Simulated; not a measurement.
# VW7O24: the cost of one run

Program: an electronic-structure code. Level of theory: DFT, PBE, plane-wave PAW, default files, scalar-relativistic, as far as a step names no other. These are calculated values, not measurements.

### Step 1. Starting point

It takes space group Pm-3m (No. 221, cubic). Conventional cell: a = 7.612 Å, b = 7.612 Å, c = 7.612 Å, α = 90.00°, β = 90.00°, γ = 90.00°. V (site symmetry m-3m) is surrounded by 6 O at 1.90 Å. Around W (site symmetry 4/mmm) lie 6 O at 1.90 Å. Around W (site symmetry m-3m) lie 6 O at 1.90 Å. O (site symmetry 4mm) has 1 V at 1.90 Å and 1 W at 1.90 Å as nearest neighbours. O (site symmetry mm2) has 2 W at 1.90 Å as nearest neighbours. O (site symmetry 4mm) is surrounded by 2 W at 1.90 Å.

Coordinates:

```
V W O
1.0
     7.61241    0.00000    0.00000
     0.00000    7.61241    0.00000
     0.00000    0.00000    7.61241
V W O
1 7 24
Direct
  0.00000 0.00000 0.00000
  0.00000 0.00000 0.50000
  0.00000 0.50000 0.00000
  0.00000 0.50000 0.50000
  0.50000 0.00000 0.00000
  0.50000 0.00000 0.50000
  0.50000 0.50000 0.00000
  0.50000 0.50000 0.50000
  0.00000 0.00000 0.25000
  0.00000 0.00000 0.75000
  0.00000 0.50000 0.25000
  0.00000 0.50000 0.75000
  0.50000 0.00000 0.25000
  0.50000 0.00000 0.75000
  0.50000 0.50000 0.25000
  0.50000 0.50000 0.75000
  0.00000 0.25000 0.00000
  0.00000 0.25000 0.50000
  0.00000 0.75000 0.00000
  0.00000 0.75000 0.50000
  0.50000 0.25000 0.00000
  0.50000 0.25000 0.50000
  0.50000 0.75000 0.00000
  0.50000 0.75000 0.50000
  0.25000 0.00000 0.00000
  0.25000 0.00000 0.50000
  0.25000 0.50000 0.00000
  0.25000 0.50000 0.50000
  0.75000 0.00000 0.00000
  0.75000 0.00000 0.50000
  0.75000 0.50000 0.00000
  0.75000 0.50000 0.50000
```

Atom 1 of the input is the impurity.

### Step 2. First run, atoms as given

File input.yaml:

```yaml
crystal:
  lattice:
    - [7.6124095, 0.0, 0.0]
    - [0.0, 7.6124095, 0.0]
    - [0.0, 0.0, 7.6124095]
  atoms:
    - { symbol: V, position: [0.0, 0.0, 0.0] }
    - { symbol: W, position: [0.0, 0.0, 0.5] }
    - { symbol: W, position: [0.0, 0.5, 0.0] }
    - { symbol: W, position: [0.0, 0.5, 0.5] }
    - { symbol: W, position: [0.5, 0.0, 0.0] }
    - { symbol: W, position: [0.5, 0.0, 0.5] }
    - { symbol: W, position: [0.5, 0.5, 0.0] }
    - { symbol: W, position: [0.5, 0.5, 0.5] }
    - { symbol: O, position: [0.0, 0.0, 0.25] }
    - { symbol: O, position: [0.0, 0.0, 0.75] }
    - { symbol: O, position: [0.0, 0.5, 0.25] }
    - { symbol: O, position: [0.0, 0.5, 0.75] }
    - { symbol: O, position: [0.5, 0.0, 0.25] }
    - { symbol: O, position: [0.5, 0.0, 0.75] }
    - { symbol: O, position: [0.5, 0.5, 0.25] }
    - { symbol: O, position: [0.5, 0.5, 0.75] }
    - { symbol: O, position: [0.0, 0.25, 0.0] }
    - { symbol: O, position: [0.0, 0.25, 0.5] }
    - { symbol: O, position: [0.0, 0.75, 0.0] }
    - { symbol: O, position: [0.0, 0.75, 0.5] }
    - { symbol: O, position: [0.5, 0.25, 0.0] }
    - { symbol: O, position: [0.5, 0.25, 0.5] }
    - { symbol: O, position: [0.5, 0.75, 0.0] }
    - { symbol: O, position: [0.5, 0.75, 0.5] }
    - { symbol: O, position: [0.25, 0.0, 0.0] }
    - { symbol: O, position: [0.25, 0.0, 0.5] }
    - { symbol: O, position: [0.25, 0.5, 0.0] }
    - { symbol: O, position: [0.25, 0.5, 0.5] }
    - { symbol: O, position: [0.75, 0.0, 0.0] }
    - { symbol: O, position: [0.75, 0.0, 0.5] }
    - { symbol: O, position: [0.75, 0.5, 0.0] }
    - { symbol: O, position: [0.75, 0.5, 0.5] }
total_charge: -1
kpoints:
  mp_grid: { grid: [3, 3, 3] }
scf:
  occupations: { method: fermi_dirac, width: 0.01 }
hamiltonian:
  xc: pbe
  pseudopotentials: { kind: paw }
output:
  forces: true
  stress: true
  populations: true
  efg:
    quadrupole_moments_barn: { V: -0.052, O: -0.02558 }
    contact_densities: true
```

Started as:

```
dft run input.yaml --threads 1 --pin off --max-ram 3072MiB --backend cpu --events-out ev --progress --plain --runs-dir out
```

Q: Estimate wall time and peak memory on 1 thread of Arm Neoverse V1, shared host.

About 47 s, with a peak of 0.92 GiB.
